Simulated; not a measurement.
# H3IOSi: interaction energy of a dimer with the counterpoise correction

The task is the interaction energy of a dimer with the counterpoise correction, for H3IOSi. SMILES: O[SiH2]I.

All numbers are computed with an electronic-structure code, driven from Python. Level of theory: MP2/def2-SVP.

### Step 1. The structure

Bond lengths: O1–Si2 1.617 Å, Si2–I3 2.429 Å, O1–H4 0.938 Å, Si2–H5 1.481 Å, Si2–H6 1.478 Å. Angles: O1–Si2–I3 105.0°, O1–Si2–H5 111.3°, O1–Si2–H6 109.2°, I3–Si2–H5 109.5°, I3–Si2–H6 111.1°, H5–Si2–H6 110.6°, Si2–O1–H4 115.0°.

The script holds or builds the structure itself.

### Step 2. Script

Input file dimer.py:

```python
import dft as az

FIRST = [
    ("O", (-1.314, -0.1672, -0.03)),
    ("Si", (0.2052, 0.3021, 0.2664)),
    ("I", (1.5891, -1.1262, -1.1283)),
    ("H", (-1.4031, -0.8254, -0.6919)),
    ("H", (0.4161, 1.718, -0.115)),
    ("H", (0.5068, 0.0989, 1.699)),
]
SECOND = [
    ("O", (-0.692, -0.1595, 7.0756)),
    ("Si", (-2.0014, -0.2648, 6.1321)),
    ("I", (-1.1755, -1.0764, 3.9968)),
    ("H", (0.1031, -0.4673, 6.6853)),
    ("H", (-2.9842, -1.2288, 6.6796)),
    ("H", (-2.6096, 1.0749, 5.992)),
]

def energy(atoms, ghosts=()):
    molecule = az.Crystal.molecule()
    for symbol, xyz in atoms:
        molecule = molecule.atom(symbol, xyz)
    calc = (
        molecule.calculation()
        .basis(gaussian="def2-SVP")
        .correlation("MP2")
    )
    deck = calc.input()
    if ghosts:
        deck = deck.set(az.key.basis.gaussian.ghost_atoms, [{"symbol": s, "position_ang": list(xyz)} for s, xyz in ghosts])
    return az.Session.from_dict(deck).plan().execute().report["free_energy_ev"]


def main() -> None:
    both = energy(FIRST + SECOND)
    alone = energy(FIRST) + energy(SECOND)
    ghosted = energy(FIRST, SECOND) + energy(SECOND, FIRST)
    print(f"dimer {both:.6f} eV")
    print(f"interaction, uncorrected   {(both - alone):8.3f} eV")
    print(f"interaction, counterpoise  {(both - ghosted):8.3f} eV")
    print(f"basis-set superposition    {(alone - ghosted):8.3f} eV")


if __name__ == "__main__":
    main()
```

### Step 3. What the engine is handed

The engine receives this input (first run):

```yaml
crystal:
  periodic: [false, false, false]
  atoms:
    - { symbol: O, position_ang: [-1.314, -0.1672, -0.03] }
    - { symbol: Si, position_ang: [0.2052, 0.3021, 0.2664] }
    - { symbol: I, position_ang: [1.5891, -1.1262, -1.1283] }
    - { symbol: H, position_ang: [-1.4031, -0.8254, -0.6919] }
    - { symbol: H, position_ang: [0.4161, 1.718, -0.115] }
    - { symbol: H, position_ang: [0.5068, 0.0989, 1.699] }
    - { symbol: O, position_ang: [-0.692, -0.1595, 7.0756] }
    - { symbol: Si, position_ang: [-2.0014, -0.2648, 6.1321] }
    - { symbol: I, position_ang: [-1.1755, -1.0764, 3.9968] }
    - { symbol: H, position_ang: [0.1031, -0.4673, 6.6853] }
    - { symbol: H, position_ang: [-2.9842, -1.2288, 6.6796] }
    - { symbol: H, position_ang: [-2.6096, 1.0749, 5.992] }
basis:
  gaussian:
    orbitals: def2-SVP
correlation:
  method: mp2
```

### Step 4. The run

Started as:

```
> python dimer.py
```

Output:

```text
dimer -36056.291827 eV
interaction, uncorrected     -0.002 eV
interaction, counterpoise     0.030 eV
basis-set superposition       0.033 eV
```

It took 9.9 s on 1 thread of Intel Xeon 6975P-C (Granite Rapids), shared host; peak memory 0.43 GiB.

### Step 5. What changed from run to run

The engine's inputs for some of the other runs:

Run 3, against run 1:

```diff
@@ -4,6 +3,0 @@
-    - { symbol: O, position_ang: [-1.314, -0.1672, -0.03] }
-    - { symbol: Si, position_ang: [0.2052, 0.3021, 0.2664] }
-    - { symbol: I, position_ang: [1.5891, -1.1262, -1.1283] }
-    - { symbol: H, position_ang: [-1.4031, -0.8254, -0.6919] }
-    - { symbol: H, position_ang: [0.4161, 1.718, -0.115] }
-    - { symbol: H, position_ang: [0.5068, 0.0989, 1.699] }
```

Run 4, against run 1:

```diff
@@ -10,6 +9,0 @@
-    - { symbol: O, position_ang: [-0.692, -0.1595, 7.0756] }
-    - { symbol: Si, position_ang: [-2.0014, -0.2648, 6.1321] }
-    - { symbol: I, position_ang: [-1.1755, -1.0764, 3.9968] }
-    - { symbol: H, position_ang: [0.1031, -0.4673, 6.6853] }
-    - { symbol: H, position_ang: [-2.9842, -1.2288, 6.6796] }
-    - { symbol: H, position_ang: [-2.6096, 1.0749, 5.992] }
@@ -18,0 +13,7 @@
+    ghost_atoms:
+      - { symbol: O, position_ang: [-0.692, -0.1595, 7.0756] }
+      - { symbol: Si, position_ang: [-2.0014, -0.2648, 6.1321] }
+      - { symbol: I, position_ang: [-1.1755, -1.0764, 3.9968] }
+      - { symbol: H, position_ang: [0.1031, -0.4673, 6.6853] }
+      - { symbol: H, position_ang: [-2.9842, -1.2288, 6.6796] }
+      - { symbol: H, position_ang: [-2.6096, 1.0749, 5.992] }
```

Run 5, against run 1:

```diff
@@ -4,6 +3,0 @@
-    - { symbol: O, position_ang: [-1.314, -0.1672, -0.03] }
-    - { symbol: Si, position_ang: [0.2052, 0.3021, 0.2664] }
-    - { symbol: I, position_ang: [1.5891, -1.1262, -1.1283] }
-    - { symbol: H, position_ang: [-1.4031, -0.8254, -0.6919] }
-    - { symbol: H, position_ang: [0.4161, 1.718, -0.115] }
-    - { symbol: H, position_ang: [0.5068, 0.0989, 1.699] }
@@ -18,0 +13,7 @@
+    ghost_atoms:
+      - { symbol: O, position_ang: [-1.314, -0.1672, -0.03] }
+      - { symbol: Si, position_ang: [0.2052, 0.3021, 0.2664] }
+      - { symbol: I, position_ang: [1.5891, -1.1262, -1.1283] }
+      - { symbol: H, position_ang: [-1.4031, -0.8254, -0.6919] }
+      - { symbol: H, position_ang: [0.4161, 1.718, -0.115] }
+      - { symbol: H, position_ang: [0.5068, 0.0989, 1.699] }
```

Lines on the test bed's own set-up are left out of the output.

### Step 6. The runs side by side

From the records of these 5 runs:

| run | system | ghost atoms | energy (eV) | iterations in all | CPU time (s) |
| --- | --- | --- | --- | --- | --- |
| 1 | H6I2O2Si2 | not set | -36056.2918 | 14 | 4.3 |
| 2 | H3IOSi | not set | -18028.1448 | 14 | 0.64 |
| 3 | H3IOSi | not set | -18028.1447 | 14 | 0.64 |
| 4 | H3IOSi | a list of 6 | -18028.1612 | 14 | 1.9 |
| 5 | H3IOSi | a list of 6 | -18028.1609 | 14 | 2 |

Totals carry meaning only in balanced differences at one level of theory.

### Step 7. What came out

| quantity | value |
| --- | --- |
| interaction energy, uncorrected | -0.002 eV |
| interaction energy, counterpoise | 0.030 eV |
| runs compared | 5 |

In words: Uncorrected it is -0.002 eV, with the counterpoise correction 0.030 eV; the difference, 0.03 eV, is the superposition error. The sign changes with the correction, so this basis doesn't settle it. The dimer is a generated trial pose of unrelaxed monomers, not a minimum, so the figure is no binding energy, and the basis set is small. def2 sets replace the cores of elements past krypton by effective core potentials.
